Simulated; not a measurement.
C₃H₆Se, SMILES C=C[Se]C: an atomisation energy, run with an electronic-structure code through its Python package.

Input file `c3h6se.xyz`:
```text
10

C    -0.32660    1.59990   -0.64870
C     0.62080    0.76370   -0.60060
Se    0.31430   -1.06800   -1.11350
C    -0.03710   -1.54280    0.72530
H    -1.35990    1.32950   -1.00810
H    -0.20940    2.69500   -0.37880
H     1.63460    1.08650   -0.26460
H    -0.29260   -2.62270    0.76850
H     0.74410   -1.30760    1.44510
H    -1.00510   -0.98460    1.07840
```

`tae_c3h6se.py`:
```python
"""Atomisation energy of C3H6Se at the given geometry."""

from collections import Counter

import dft as az


def energy(molecule, charge=0, unpaired=0):
    calc = (
        molecule.calculation()
        .basis(gaussian="def2-SVP")
        .functional("r2scan")
    )
    if charge:
        calc = calc.charge(charge)
    if unpaired:
        calc = calc.spin("collinear", total=unpaired)
    return calc.run(threads=1, pin="off").report["free_energy_ev"]


def main() -> None:
    molecule = az.Crystal.molecule_from_extxyz("c3h6se.xyz")

    # unpaired electrons of the ground-state atoms
    unpaired = {"C": 2, "Se": 2, "H": 1}
    counts = Counter(site.symbol for site in molecule.cartesian_sites)
    atom_energy = {s: energy(az.Crystal.molecule().atom(s, (0, 0, 0)), 0, unpaired[s]) for s in counts}
    whole = energy(molecule, 0, 0)
    for s, e in atom_energy.items():
        print(f"{s:2s} x{counts[s]}  {e:14.5f} eV")
    print(f"C3H6Se: {whole:.5f} eV")
    split = sum(counts[s] * e for s, e in atom_energy.items()) - whole
    print(f"atomisation energy (no zero-point term): {23.060548 * split:.1f} kcal/mol, {split / sum(counts.values()):.3f} eV an atom")


if __name__ == "__main__":
    main()
```

What does it cost to take this molecule apart into atoms?

892.1 kcal/mol from the electronic energies, without the zero-point term.

The run itself:

```console
$ python tae_c3h6se.py
C  x3     -1028.24726 eV
Se x1    -65339.65554 eV
H  x6       -13.58417 eV
C3H6Se: -68544.58856 eV
atomisation energy (no zero-point term): 892.1 kcal/mol, 3.869 eV an atom
```

Notes:
- Total energies depend on the basis set; only differences at equal settings carry meaning.
- The geometry is a force-field or estimated start, not a minimum of this method, and the basis set is short of its limit. All parts are taken at fixed geometry, without zero-point energy.
- The spin-orbit lowering of heavy atoms is left out.
- Timing: 7.4 s on 1 thread of Arm Neoverse V2, on a shared host, peak memory 0.21 GiB.
